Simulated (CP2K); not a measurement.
# PM3 run of C3H6B (SMILES [BH]CC=C), part 2 of 2

CP2K 2026.2. Earlier steps stand in the parts before.

## 3. The distorted shape, same level

run.inp

```
&GLOBAL
   PROJECT run
   RUN_TYPE ENERGY
   PRINT_LEVEL MEDIUM
&END GLOBAL

&FORCE_EVAL
   METHOD Quickstep
   &DFT
      MULTIPLICITY 2
      SPIN_POLARIZED T
      &QS
         METHOD PM3
         EPS_DEFAULT 1.0E-10
         &SE
            &COULOMB
               CUTOFF [angstrom] 50
               RC_RANGE [angstrom] 0
            &END COULOMB
            &EXCHANGE
               CUTOFF [angstrom] 50
               RC_RANGE [angstrom] 0
            &END EXCHANGE
         &END SE
      &END QS
      &POISSON
         PERIODIC NONE
         POISSON_SOLVER ANALYTIC
      &END POISSON
      &SCF
         SCF_GUESS ATOMIC
         EPS_SCF 1.0E-07
         MAX_SCF 150
         &DIAGONALIZATION
            ALGORITHM STANDARD
         &END DIAGONALIZATION
         &MIXING
            METHOD DIRECT_P_MIXING
            ALPHA 0.4
         &END MIXING
      &END SCF
      &PRINT
         &MOMENTS
            PERIODIC F
            REFERENCE COM
            MAX_MOMENT 1
         &END MOMENTS
         &MO ON
            ENERGIES T
            OCCUPATION_NUMBERS T
            NDIGITS 6
            &EACH
               QS_SCF 0
            &END EACH
            ADD_LAST NUMERIC
         &END MO
         &HIRSHFELD OFF
         &END HIRSHFELD
      &END PRINT
   &END DFT
   &SUBSYS
      &CELL
         ABC 14.8 12.8 13.4
         PERIODIC NONE
      &END CELL
      &COORD
         B      5.657848     6.110090     5.855059
         C      7.243332     6.860820     6.499891
         C      8.031921     6.049120     7.482441
         C      9.254772     5.599840     7.272201
         H      5.011818     6.548690     4.990459
         H      6.947002     7.798170     6.990951
         H      7.898742     7.146000     5.667821
         H      7.522662     5.819510     8.409541
         H      9.777992     5.001830     7.999151
         H      9.788182     5.810710     6.357971
      &END COORD
   &END SUBSYS
&END FORCE_EVAL
```

Launch:

```sh
$ OMP_NUM_THREADS=1 cp2k.psmp -i run.inp > run.out 2>&1
```

Standard output:

```text
CP2K| version string:                                       CP2K version 2026.2
 CP2K| Input file name                                                   run.inp

 GLOBAL| Basis set file name                                           BASIS_SET
 GLOBAL| Potential file name                                           POTENTIAL
 GLOBAL| Coordinate file name                                      __STD_INPUT__
 GLOBAL| Method name                                                        CP2K
 GLOBAL| Project name                                                        run
 GLOBAL| Run type                                                         ENERGY
 GLOBAL| FFT library                                                       FFTW3
 GLOBAL| Diagonalization library                                       ScaLAPACK
 GLOBAL| Global print level                                               MEDIUM
 GLOBAL| Total number of message passing processes                             1
 GLOBAL| Number of threads for this process                                    1
 GLOBAL| CPU model name                                                  UNKNOWN

 CELL| Volume [angstrom^3]:                                          2538.496000
 CELL| Vector a [angstrom]:      14.800     0.000     0.000   |a| =    14.800000
 CELL| Vector b [angstrom]:       0.000    12.800     0.000   |b| =    12.800000
 CELL| Vector c [angstrom]:       0.000     0.000    13.400   |c| =    13.400000
 CELL| Angle (b,c), alpha [degree]:                                    90.000000
 CELL| Angle (a,c), beta  [degree]:                                    90.000000
 CELL| Angle (a,b), gamma [degree]:                                    90.000000
 CELL| Numerically orthorhombic:                                             YES
 CELL| Periodicity                                                          NONE

 GENERATE|  Preliminary Number of Bonds generated:                             0
 GENERATE|  Achieved consistency in connectivity generation.

                                   2008 - 2015

 SEMIEMPIRICAL|                             Coulomb Integral cutoff/taper values
 SEMIEMPIRICAL| Cutoff [a.u.]                                             94.486
 SEMIEMPIRICAL| Taper  [a.u.]                                             94.486
 SEMIEMPIRICAL| Range  [a.u.]                                              0.000

 SEMIEMPIRICAL|                            Exchange Integral cutoff/taper values
 SEMIEMPIRICAL| Cutoff [a.u.]                                             94.486
 SEMIEMPIRICAL| Taper  [a.u.]                                             94.486
 SEMIEMPIRICAL| Range  [a.u.]                                              0.000

 ATOMIC KIND INFORMATION

  1. Atomic kind: B                                     Number of atoms:       1

     Orbital Basis Set                                              Boron_STO-6G

       Number of orbital shell sets:                                           2
       Number of orbital shells:                                               2
       Number of primitive Cartesian functions:                               12
       Number of Cartesian basis functions:                                    4
       Number of spherical basis functions:                                    4
       Norm type:                                                              2

     AE Potential information for                                          Boron
       Gaussian exponent of the core charge distribution:               2.974420
       Electronic configuration (s p d ...):                       2   1   0   0

  2. Atomic kind: C                                     Number of atoms:       3

     Orbital Basis Set                                             Carbon_STO-6G

       Number of orbital shell sets:                                           2
       Number of orbital shells:                                               2
       Number of primitive Cartesian functions:                               12
       Number of Cartesian basis functions:                                    4
       Number of spherical basis functions:                                    4
       Norm type:                                                              2

     AE Potential information for                                         Carbon
       Gaussian exponent of the core charge distribution:               3.373250
       Electronic configuration (s p d ...):                       2   2   0   0

  3. Atomic kind: H                                     Number of atoms:       6

     Orbital Basis Set                                           Hydrogen_STO-6G

       Number of orbital shell sets:                                           1
       Number of orbital shells:                                               1
       Number of primitive Cartesian functions:                                6
       Number of Cartesian basis functions:                                    1
       Number of spherical basis functions:                                    1
       Norm type:                                                              2

     AE Potential information for                                       Hydrogen
       Gaussian exponent of the core charge distribution:              12.500000
       Electronic configuration (s p d ...):                       1   0   0   0

 MOLECULE KIND INFORMATION

 All atoms are their own molecule, skipping detailed information

 TOTAL NUMBERS AND MAXIMUM NUMBERS

[... 67 lines left out ...]
  Step     Update method      Time    Convergence         Total energy    Change
[... 92 lines left out ...]
  *** SCF run converged in    90 steps ***

  Core-core repulsion energy [eV]:                           1128.50951298870450
  Core Hamiltonian energy [eV]:                              -738.57119556890552
  Two-electron integral energy [eV]:                        -1784.27926261308107
  Electronic energy [eV]:                                   -1630.71082687544617

  Total energy [eV]:                                         -502.20131388674167

  Atomic reference energy [eV]:                               505.91163031850675
  Heat of formation [kcal/mol]:                                85.56193632525516

 MO| ALPHA EIGENVALUES AND OCCUPATION NUMBERS
 MO|
 MO|  Index      Eigenvalue [a.u.]        Eigenvalue [eV]             Occupation
 MO|      1              -1.277464             -34.761567               1.000000
 MO|      2              -0.954307             -25.968024               1.000000
 MO|      3              -0.709867             -19.316451               1.000000
[... 7 lines of this table left out ...]
 MO|     11              -0.294802              -8.021965               1.000000
 MO| Sum:                                                              11.000000
 MO| E(Fermi):           -0.294802 a.u.         -8.021965 eV

 MO| BETA EIGENVALUES AND OCCUPATION NUMBERS
 MO|
 MO|  Index      Eigenvalue [a.u.]        Eigenvalue [eV]             Occupation
 MO|      1              -1.275951             -34.720380               1.000000
 MO|      2              -0.950642             -25.868290               1.000000
 MO|      3              -0.709801             -19.314656               1.000000
[... 6 lines of this table left out ...]
 MO|     10              -0.345956              -9.413930               1.000000
 MO| Sum:                                                              10.000000
 MO| E(Fermi):           -0.345956 a.u.         -9.413930 eV

 POPULATION ANALYSIS

 # Atom  Element  Kind  Atomic population (alpha,beta)   Net charge  Spin moment
      1     B        1           1.647361     0.837036     0.515604     0.810325
      2     C        2           2.229892     2.114382    -0.344274     0.115510
      3     C        2           2.028410     2.067320    -0.095730    -0.038910
[... 6 lines of this table left out ...]
     10     H        3           0.458426     0.461408     0.080166    -0.002982
 # Total charge and spin        11.000000    10.000000    -0.000000

 SE_DIPOLE| Dipole type                                             non-periodic
 SE_DIPOLE| Moment [a.u.]           0.42578009       0.11332957       0.06948657
 SE_DIPOLE| Moment [Debye]          1.08222493       0.28805502       0.17661723
 SE_DIPOLE| Derivative [a.u.]       0.00000000       0.00000000       0.00000000

 ENERGY| Total FORCE_EVAL ( QS ) energy [hartree]            -18.455559501643705

 MEMORY| Estimated peak process memory [MiB]                                 138

 -------------------------------------------------------------------------------
 ----                             MULTIGRID INFO                            ----
 -------------------------------------------------------------------------------
 total grid count     :           930              cutoff [a.u.]            1.00

 -------------------------------------------------------------------------------
 -                                                                             -
 -                                T I M I N G                                  -
 -                                                                             -
 -------------------------------------------------------------------------------
 SUBROUTINE                       CALLS  ASD         SELF TIME        TOTAL TIME
                                MAXIMUM       AVERAGE  MAXIMUM  AVERAGE  MAXIMUM
 CP2K                                 1  1.0    0.004    0.004    0.294    0.294
 qs_energies                          1  2.0    0.000    0.000    0.283    0.283
 scf_env_do_scf                       1  3.0    0.000    0.000    0.281    0.281
 scf_env_do_scf_inner_loop           90  4.0    0.010    0.010    0.281    0.281
 qs_scf_new_mos                      90  5.0    0.001    0.001    0.188    0.188
 calculate_dm_sparse                180  6.0    0.001    0.001    0.106    0.106
 cp_dbcsr_plus_fm_fm_t              180  7.0    0.002    0.002    0.105    0.105
 dbcsr_multiply_generic             180  8.0    0.006    0.006    0.083    0.083
 qs_ks_update_qs_env                 90  5.0    0.001    0.001    0.069    0.069
 rebuild_ks_matrix                   90  6.0    0.000    0.000    0.064    0.064
 build_se_fock_matrix                90  7.0    0.001    0.001    0.064    0.064
 build_fock_matrix_coulomb           90  8.0    0.012    0.012    0.049    0.049
 make_m2s                           360  9.0    0.003    0.003    0.032    0.032
 copy_dbcsr_to_fm                   180  6.0    0.002    0.002    0.031    0.031
 qs_diis_b_step                      89  6.0    0.003    0.003    0.028    0.028
 -------------------------------------------------------------------------------

 -------------------------------------------------------------------------------
```

It took 0.71 s on 1 thread of Arm Neoverse N1, shared host; peak memory 0.14 GiB.

## 4. Results

What follows sums up all 2 parts.

At PM3:

| quantity | value |
| --- | --- |
| first shape: total energy | -18.48867 Eh |
| first shape: dipole moment | 0.28 D |
| first shape: HOMO energy (highest over α and β) | -7.88 eV |
| first shape: heat of formation | 64.8 kcal/mol |
| distorted shape: total energy | -18.45556 Eh |
| distorted shape: dipole moment | 1.13 D |
| distorted shape: HOMO energy (highest over α and β) | -8.02 eV |
| distorted shape: heat of formation | 85.6 kcal/mol |
| energy change with the B1–C2 bond stretched from 1.558 to 1.869 Å | 0.901 eV |

With the B1–C2 bond stretched from 1.558 to 1.869 Å the energy rises by 0.90 eV (20.8 kcal/mol). The first shape isn't relaxed at this level, so the change isn't measured from a minimum.
